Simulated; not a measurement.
# A free layer of Hf2NO2, part 3 of 4

Aim: for Hf2NO2, apply electric fields across it.

DFT PBE+D3(BJ), scalar-relativistic, plane waves, PAW. The steps go on from the part before.

## (7) Electric field, -0.20 V/Å

input.yaml reads:

```yaml
crystal:
  lattice:
    - [3.2142604854, 0.0, 0.0]
    - [-1.6071302427, 2.7836312347, 0.0]
    - [0.0, 0.0, 34.0]
  atoms:
    - { symbol: Hf, position: [0.3333333333, 0.6666666667, 0.5392837018] }
    - { symbol: Hf, position: [0.6666666667, 0.3333333333, 0.4607162982] }
    - { symbol: "N", position: [0.0, 0.0, 0.5] }
    - { symbol: O, position: [0.6666666667, 0.3333333333, 0.5684107782] }
    - { symbol: O, position: [0.3333333333, 0.6666666667, 0.4315892218] }
  periodic: [true, true, false]
basis:
  ecutwfc: 420
kpoints:
  mp_grid: { grid: [12, 12, 1] }
  band_path:
    path:
      - [0, 0, 0]
      - [0.5, 0, 0]
      - [0.3333333333333, 0.3333333333333, 0]
      - [0, 0, 0]
    npoints: 8
hamiltonian:
  xc: pbe
  dispersion: d3bj
scf:
  occupations: { method: gaussian, width: 0.1 }
output:
  forces: true
  stress: true
  eigenvalues: true
  write_density: true
  write_potential: true
  elf: true
  volumetric_format: npy
efield:
  axis: 3
  amplitude: -0.2
```

Started as:

```sh
dft run input.yaml --threads 1 --pin off --max-ram 2560MiB --backend cpu --events-out ev --progress --plain --runs-dir out
```

What it wrote:

```text
Warning: RAYON_NUM_THREADS=1 ignored (pool sized by the plan → 1); use --threads N
Engine: dft, x86_64-unknown-linux-gnu
Pseudopotentials: kind: paw
Pseudopotential: Hf, paw, valence charge 26, recommended cutoff 420 eV (normal), Hf.paw
Pseudopotential: N, paw, valence charge 5, recommended cutoff 420 eV (normal), N.paw
Pseudopotential: O, paw, valence charge 6, recommended cutoff 420 eV (normal), O.paw
Functional definition: PBE
  parameter kappa = 0.804
  parameter beta = 0.06672455060314922
  exchange = pbe_x(kappa = kappa, mu = beta*pi^2/3)
  correlation = pbe_c(beta = beta)
Crystal: 5 atoms, lattice volume = 304.209 Å³
Basis set: ecut = 420 eV, 6005 PW (Γ), exchange–correlation on 48×48×480 points (8 copies of the dense FFT grid, shifted against one another)
Bands: 42, of which v1, the nominal top of the filled ones, is band 35 counted from 1 (34 counted from 0)
Symmetry: 6 space group operations
k-points: 19 of 144 (time reversal used)
Non-local potential: Hf, projectors of the file, l = 0: 3, l = 1: 2, l = 2: 2, l = 3: 3
Non-local potential: N, projectors of the file, l = 0: 2, l = 1: 2, l = 2: 1
Non-local potential: O, projectors of the file, l = 0: 2, l = 1: 2, l = 2: 1
PAW form: soft (Blöchl's): semilocal exchange-correlation on the pseudo side does not see the compensation charge
PAW one-centre angular grid: Hf, 590 points (default); XC on 64 Gauss nodes
PAW one-centre angular grid: N, 110 points (default); XC on 64 Gauss nodes
PAW one-centre angular grid: O, 110 points (default); XC on 64 Gauss nodes
Initial density: superposition of atomic densities (neutral atoms: chi_scale 0, normalization atom, screened)
Initial wavefunctions: pseudopotential atomic-orbital guess
Functional: x = pbe(κ = 0.804, μ = 0.2195149727645171), c = pbe(β = 0.06672455060314922)
SCF iter   1: F=—  HF=-32975.991999 eV  |F-HF|=—  |Δ(HF+E_count)|=         —  Δρ=7.75e-2  dr2=2.13e1  ethr=3.10e-3  p=-0.065 e·Å  V_vac-E_F(+/−)=5.41/7.79 eV  ⟨swp⟩=12.2  Hψ=4954  notcnv=0
efield: sawtooth ramp at fractional position 0.7794 (placed from the atoms, in the widest stretch of the axis that holds none; the zero of the levels goes with the place), width 0.4412; the density the first Hamiltonian is built on has a dipole p = -0.065 e·Å; `efield.dipole_correction` is off, so that where the cell repeats along the axis the dipole's images put a field D = -3.87e-2 V/Å through it; the planar-averaged density in the ramp window peaks in size at 1.5e-6 e/Å³
preconditioner: auto → LDOS  [insulator: Δε(μ)=0.242 eV  Ē_g=17.832 eV  σ=0.100 eV  W_gap=0.77  n_scr=22 (ndim 8)  ℏωp=17.2 eV  f_vac=0.772  D(μ)=0.90/eV (n_scr^D=6)  ε∞_Penn≈1.9  β→1.0]
SCF iter   2: F=—  HF=-32977.348260 eV  |F-HF|=—  |Δ(HF+E_count)|=    1.36e0  Δρ=1.05e-1  dr2=3.03e1  ethr=3.10e-3  p=-0.050 e·Å  V_vac-E_F(+/−)=1.24/3.93 eV  ⟨swp⟩=6.3  Hψ=2763  notcnv=0  defer=45
SCF iter   3: F=—  HF=-32970.286537 eV  |F-HF|=—  |Δ(HF+E_count)|=    7.06e0  Δρ=1.83e-2  dr2=5.34e-1  ethr=3.10e-3  p=-0.058 e·Å  V_vac-E_F(+/−)=2.97/5.49 eV  ⟨swp⟩=5.3  Hψ=2463  notcnv=0  defer=38
SCF iter   4: F=—  HF=-32970.243347 eV  |F-HF|=—  |Δ(HF+E_count)|=   4.32e-2  Δρ=3.53e-3  dr2=3.08e-2  ethr=7.74e-4  p=-0.054 e·Å  V_vac-E_F(+/−)=3.11/5.72 eV  ⟨swp⟩=3.4  Hψ=1840  notcnv=0  defer=38
SCF iter   5: F=—  HF=-32970.215348 eV  |F-HF|=—  |Δ(HF+E_count)|=   2.80e-2  Δρ=2.19e-3  dr2=9.25e-3  ethr=4.47e-5  p=-0.055 e·Å  V_vac-E_F(+/−)=3.11/5.71 eV  ⟨swp⟩=3.3  Hψ=2133  notcnv=0  defer=38
SCF iter   6: F=—  HF=-32970.212153 eV  |F-HF|=—  |Δ(HF+E_count)|=   3.20e-3  Δρ=6.52e-4  dr2=5.14e-4  ethr=1.34e-5  p=-0.055 e·Å  V_vac-E_F(+/−)=3.18/5.76 eV  ⟨swp⟩=3.6  Hψ=1819  notcnv=0  defer=38
SCF iter   7: F=—  HF=-32970.212781 eV  |F-HF|=—  |Δ(HF+E_count)|=   6.29e-4  Δρ=3.51e-4  dr2=2.67e-4  ethr=7.44e-7  p=-0.056 e·Å  V_vac-E_F(+/−)=3.20/5.77 eV  ⟨swp⟩=2.9  Hψ=1674  notcnv=0  defer=38
SCF iter   8: F=—  HF=-32970.212690 eV  |F-HF|=—  |Δ(HF+E_count)|=   9.10e-5  Δρ=1.25e-4  dr2=2.66e-5  ethr=3.87e-7  p=-0.056 e·Å  V_vac-E_F(+/−)=3.20/5.78 eV  ⟨swp⟩=2.9  Hψ=1697  notcnv=0  defer=38
SCF iter   9: F=—  HF=-32970.212636 eV  |F-HF|=—  |Δ(HF+E_count)|=   5.43e-5  Δρ=3.43e-5  dr2=4.73e-6  ethr=3.85e-8  p=-0.056 e·Å  V_vac-E_F(+/−)=3.20/5.78 eV  ⟨swp⟩=3.6  Hψ=2135  notcnv=0  defer=38
SCF iter  10: F=—  HF=-32970.212636 eV  |F-HF|=—  |Δ(HF+E_count)|=   1.97e-7  Δρ=1.58e-5  dr2=1.49e-6  ethr=6.86e-9  p=-0.056 e·Å  V_vac-E_F(+/−)=3.21/5.78 eV  ⟨swp⟩=2.9  Hψ=1765  notcnv=0  defer=38
SCF iter  11: F=—  HF=-32970.212636 eV  |F-HF|=—  |Δ(HF+E_count)|=   4.58e-7  Δρ=5.95e-6  dr2=5.61e-7  ethr=2.16e-9  p=-0.056 e·Å  V_vac-E_F(+/−)=3.21/5.78 eV  ⟨swp⟩=3.2  Hψ=1661  notcnv=0  defer=38
SCF iter  12: F=-32970.212636 eV  HF=-32970.212636 eV  |F-HF|=8.29e-9  |Δ(HF+E_count)|=   3.94e-7  Δρ=4.23e-6  dr2=7.74e-8  ethr=1.45e-10  p=-0.055 e·Å  V_vac-E_F(+/−)=3.21/5.78 eV  ⟨swp⟩=30.8  Hψ=11950  notcnv=0
SCF 1 converged in 12 iterations: F = -32970.212636 eV  dr2 = 7.74e-8
NSCF: frozen V_eff on 25 k-points
efield: sawtooth ramp at fractional position 0.7794 (kept from the solve that this one continues, or follows in the run), width 0.4412; the density the first Hamiltonian is built on has a dipole p = -0.055 e·Å; `efield.dipole_correction` is off, so that where the cell repeats along the axis the dipole's images put a field D = -3.30e-2 V/Å through it; the planar-averaged density in the ramp window peaks in size at 6.0e-7 e/Å³
WARN: The output density's exchange-correlation potential varies sharply where the density is thin. Do not read a vacuum level from v_tot or v_xc, or from such a field of the output density. On a cell that repeats whose density bears no net charge and no dipole along the vacuum's axis use v_es (v_loc + v_h of the components); under efield.dipole_correction with no amplitude use v_es + v_field, which holds any external_charges[].barrier, or the levels of the report's work_function block, which leave it out; under a non-zero efield.amplitude the vacuum is tilted and has no level; on a cell that repeats and bears such a dipole with no correction it is tilted too, and efield.dipole_correction with no amplitude gives each side of its ramp a level where efield: is served; in a cell that repeats whose density bears a net charge (total_charge, or a fill off its count) it is curved and has none; of a slab under crystal.periodic whose density bears no net charge use v_es, which has a level on each side, short of where the two are joined; of another it falls or rises all the way out and has none; of a slab beside external_charges read slab_vacuum_level instead, which it has where they leave it neutral. The grid or the basis barely resolves most such structure, and the values can differ between equally converged runs; as a rule a tighter scf.convergence.dr2_threshold does not remove it. Where the density itself ripples (under the LDA too) a higher basis.ecutwfc lessens it. The files hold the spikes' plane waves up to the density's cutoff. Files: v_tot_of_output_density and the like, and their columns of v_z.tsv (output.write_potential); v_xc_of_output_density and the like, and their columns of v_comp_z.tsv (output.write_potential_components). Measured: with its Gaussian average of σ = 0.25 Å subtracted twice, the exchange-correlation potential is over 0.1 eV at 38 of the grid points where the equally averaged density (valence and model cores) is under 1e-3 e/Å³, and 0.272 eV at the most among them, at an averaged density of 2.4e-7 e/Å³. The input density's (outcome.potential() and, of a run that writes arrays, v_tot and v_xc) is over 0.1 eV, so measured, at 22 points of its own thin density, 0.185 eV at the most. See output.write_potential in the manual, Limitations
SCF converged after 12 iterations
Free energy (F): -32970.212636 eV
Harris-Foulkes:  -32970.212636 eV  (|F-HF|=8.29e-9)
Internal energy: -32970.198372 eV  (E = F + TS)
E sigma→0 (E₀):  -32970.205504 eV
Entropy (-TS):   -0.014264 eV (-2.853 meV/atom)
Fermi energy:    -4.544074 eV
Dipole field:    D = -0.032924 V/Å  (p = -0.055351 e·Å, saw-weighted)
Work function:   not extracted (applied field tilts the vacuum); planar V_es + V_field profile in the machine report
Levels:          The Fermi level and band energies are counted from a zero that moves with the ramp; work functions are not
--- Per-component energies (eV) ---
  E_band       = -1526.245800
  E_kinetic    = 1326.894659
  E_local      = -332873.665424  (includes V_loc(G=0)·N_el)
  E_nonlocal   = -2345.530057
  E_hartree    = 165203.422391
  E_xc         = -808.634232
  E_vxc        = -798.443631  (∫ρ·V_xc dr)
  E_paw        = -14297.980959  (= ΣΔE_a)
  E_vpaw       = 2757.668363  (= ΣTr[D̂ρ^β])
  E_aug_tail   = 0.005003  (compensation charges beyond the density's cutoff)
  E_efield     = -0.011070  (sawtooth field / dipole correction)
  E_vefield    = -0.011070  (∫n·V_field dr)
  E_ewald      = 150826.259020
  E_disp       = -0.957702  (pairwise vdW)
  E_smearing   = -0.014264  (= −TS)
  E_closure    = -0.000000  (closes the sum)
  Σ components = -32970.212636   (vs F -32970.212636, Δ=0.00e0)
--- Forces (eV/Å), atoms counted from 1 ---
  atom   1  Hf     0.00000000     0.00000000    -0.09394841
  atom   2  Hf    -0.00000000     0.00000000    -0.09620848
  atom   3  N      0.00000000     0.00000000     0.02183987
  atom   4  O      0.00000000     0.00000000     0.08452831
  atom   5  O      0.00000000     0.00000000     0.08374336
  max |Σ_I F_I| component: 4.53e-5 eV/Å
--- 2D stress c σ (N/m, compression-positive) ---
       -0.000963      -0.000000       0.000000
        0.000000      -0.000963       0.000000
        0.000000       0.000000       0.000000
  P = ½ c Tr σ = -0.0010 N/m
--- Band table (eV; the first three rows and the last of 19) ---
  k-point 0: bands = ["-67.7519", "-67.7233", "-36.8109", "-36.4115", "-36.2338", "-36.2338", "-36.1948", "-36.1948", "-24.5706", "-24.3374", "-20.6329", "-17.6463", "-17.6463", "-17.6343", "-17.6147", "-17.6147", "-17.6072", "-17.6062", "-17.5814", "-17.5814", "-17.5589", "-17.5589", "-17.5456", "-17.5303", "-17.4612", "-12.2398", "-11.1705", "-11.1705", "-10.3039", "-10.3039", "-10.2946", "-8.3620", "-7.9030", "-7.9030", "-3.9058", "-3.9058", "-3.8163", "-2.2205", "-2.0425", "-2.0425", "-1.3623", "-1.0719"]
  k-point 1: bands = ["-67.7490", "-67.7210", "-36.7938", "-36.4243", "-36.2731", "-36.2475", "-36.2470", "-36.2024", "-24.5017", "-24.2986", "-20.6466", "-17.6439", "-17.6429", "-17.6318", "-17.6207", "-17.6125", "-17.6047", "-17.5939", "-17.5840", "-17.5822", "-17.5618", "-17.5597", "-17.5500", "-17.5351", "-17.4716", "-12.1901", "-11.1677", "-11.0939", "-10.4448", "-10.2596", "-10.1617", "-8.3693", "-8.1861", "-8.0661", "-4.0866", "-3.6742", "-3.6398", "-2.1609", "-1.9834", "-1.7196", "-1.4536", "-1.0389"]
  k-point 2: bands = ["-67.7410", "-67.7148", "-36.7471", "-36.5068", "-36.4014", "-36.3160", "-36.2817", "-36.2246", "-24.3347", "-24.2001", "-20.6591", "-17.6355", "-17.6335", "-17.6253", "-17.6211", "-17.6067", "-17.5989", "-17.5930", "-17.5844", "-17.5731", "-17.5691", "-17.5664", "-17.5579", "-17.5463", "-17.4965", "-12.0841", "-11.1178", "-10.8982", "-10.6140", "-10.1518", "-9.9357", "-9.2216", "-8.4080", "-8.0490", "-4.5236", "-3.2734", "-3.1443", "-1.9264", "-1.7306", "-1.6112", "-1.0518", "-0.8039"]
  k-point 18: bands = ["-67.7015", "-67.6858", "-36.8345", "-36.8176", "-36.7519", "-36.5998", "-36.3960", "-36.3803", "-23.8811", "-23.8089", "-20.3037", "-17.6325", "-17.6228", "-17.6064", "-17.6056", "-17.6014", "-17.5925", "-17.5839", "-17.5833", "-17.5812", "-17.5794", "-17.5642", "-17.5499", "-17.5359", "-17.5044", "-11.4944", "-11.4859", "-10.7813", "-10.7001", "-10.1649", "-9.6763", "-9.6528", "-9.0520", "-9.0058", "-3.4415", "-2.8774", "-2.8581", "-1.6320", "-1.0323", "-1.0296", "1.2070", "1.5859"]
```

It took 60 s on 1 thread of Intel Xeon at 2.70GHz, shared host; peak memory 0.62 GiB.

Plane-averaged electrostatic potential energy of an electron across the stack, counted from the Fermi level:

(z (Å), V (eV)): (0.00, 4.54), (0.57, 4.19), (1.42, 4.34), (1.98, 4.49), (2.83, 4.70), (3.40, 4.85), (4.25, 5.06), (4.82, 5.21), (5.38, 5.35), (6.23, 5.56), (6.80, 5.71), (7.65, 5.85), (8.22, 5.74), (9.07, 5.57), (9.63, 5.46), (10.20, 5.35), (11.05, 5.18), (11.62, 5.06), (12.47, 4.88), (13.03, 4.71), (13.88, 3.19), (14.45, -5.58), (15.02, -13.05), (15.87, -14.56), (16.43, -8.65), (17.28, -8.73), (17.85, -11.93), (18.70, -14.30), (19.27, -9.98), (19.83, -0.55), (20.68, 4.16), (21.25, 4.22), (22.10, 4.08), (22.67, 3.97), (23.52, 3.80), (24.08, 3.69), (24.65, 3.57), (25.50, 3.40), (26.07, 3.29), (26.92, 3.31), (27.48, 3.45), (28.33, 3.67), (28.90, 3.81), (29.47, 3.96), (30.32, 4.17), (30.88, 4.31), (31.73, 4.53), (32.30, 4.67), (33.15, 4.88), (33.72, 4.80)

bands.tsv at the labelled points (eV, zero at the Fermi level; the bands nearest the Fermi level):

| point | band 31 | band 32 | band 33 | band 34 | band 35 | band 36 | band 37 | band 38 |
| --- | --- | --- | --- | --- | --- | --- | --- | --- |
| Γ | -5.75 | -3.82 | -3.36 | -3.36 | 0.64 | 0.64 | 0.73 | 2.32 |
| M | -5.10 | -5.01 | -4.13 | -4.03 | -0.83 | 1.94 | 3.06 | 3.67 |
| K | -5.13 | -5.11 | -4.51 | -4.46 | 1.10 | 1.67 | 1.69 | 2.91 |
| Γ | -5.75 | -3.82 | -3.36 | -3.36 | 0.64 | 0.64 | 0.73 | 2.32 |

Density in a lattice plane of the grid's cell (edges 3.21 and 34.00 Å, at 0.333 of the third edge), which holds Hf and O.

Ten even steps from ' ' (0.00 e/Å³) to '@' (18.84 e/Å³):
```
            
            
            
            
            
            
            
            
            
            
      --@@--
            
            
            
            
            
            
            
            
            
```
Columns run along the first of these edges and rows up along the second, over one cell in 6 and 20 even steps from the bottom left corner. Atoms in the plane (fractional): Hf at (0.67, 0.46), O at (0.67, 0.57).

ELF in the same plane.

Ten even steps from ' ' (0.00) to '@' (0.84):
```
            
            
            
            
            
            
            
..  ..**##**
..--..##@@##
**##**::..::
..==..%%@@%%
..--..      
            
            
            
            
            
            
            
            
```
Columns run along the first of these edges and rows up along the second, over one cell in 6 and 20 even steps from the bottom left corner. Atoms in the plane (fractional): Hf at (0.67, 0.46), O at (0.67, 0.57).

Both are smooth fields of the valence electrons: close to the nuclei they are not physical.

Maxima of ELF outside the ion cores: 0.85 beside O, off the lines to its neighbours, 0.7 Å from O; 0.83 in the shell around N, 0.6 Å from N.

## (8) Changed: ecutwfc 700 eV

Changes to input.yaml since step 7:

```diff
@@ -13,12 +13,5 @@
 basis:
-  ecutwfc: 420
+  ecutwfc: "700 eV"
 kpoints:
   mp_grid: { grid: [12, 12, 1] }
-  band_path:
-    path:
-      - [0, 0, 0]
-      - [0.5, 0, 0]
-      - [0.3333333333333, 0.3333333333333, 0]
-      - [0, 0, 0]
-    npoints: 8
 hamiltonian:
@@ -30,8 +23,4 @@
   forces: true
+  eigenvalues: true
   stress: true
-  eigenvalues: true
-  write_density: true
-  write_potential: true
-  elf: true
-  volumetric_format: npy
 efield:
```

Started as:

```sh
dft run input.yaml --threads 1 --pin off --max-ram 2560MiB --backend cpu --events-out ev --progress --plain --runs-dir out
```

What it wrote (excerpt; [...] marks lines left out):

```text
Warning: RAYON_NUM_THREADS=1 ignored (pool sized by the plan → 1); use --threads N
[...]
[... 5 set-up lines as earlier in the session ...]
[...]
Crystal: 5 atoms, lattice volume = 304.209 Å³
[...]
  atom   2  Hf     0.00000000     0.00000000    -0.09334753
  atom   3  N      0.00000000     0.00000000     0.02187249
  atom   4  O      0.00000000     0.00000000     0.08425263
  atom   5  O      0.00000000    -0.00000000     0.08403292
[...]
--- 2D stress c σ (N/m, compression-positive) ---
       -0.022111      -0.000000      -0.000000
        0.000000      -0.022111       0.000000
        0.000000       0.000000       0.000000
  P = ½ c Tr σ = -0.0221 N/m
--- Band table (eV; the first three rows and the last of 19) ---
[...]
```

Run time: 88 s. Hardware: 1 thread of Intel Xeon at 2.70GHz, shared host; peak memory 0.88 GiB.

| run | ending | energy change | gap (eV) | force (eV/Å) | cycles | time |
| --- | --- | --- | --- | --- | --- | --- |
| step 7 | converged | 0 | 0.00 | 0.10 | 12 | 60 s |
| variant | converged | -4.6 meV/atom | 0.00 | 0.10 | 12 | 88 s |

Changing the cutoff moves the energy by -4.6 meV/atom. More plane waves (700 against 420 eV) lower the energy, so the reference carries about that much basis error.

(Continued in part 4 of 4.)
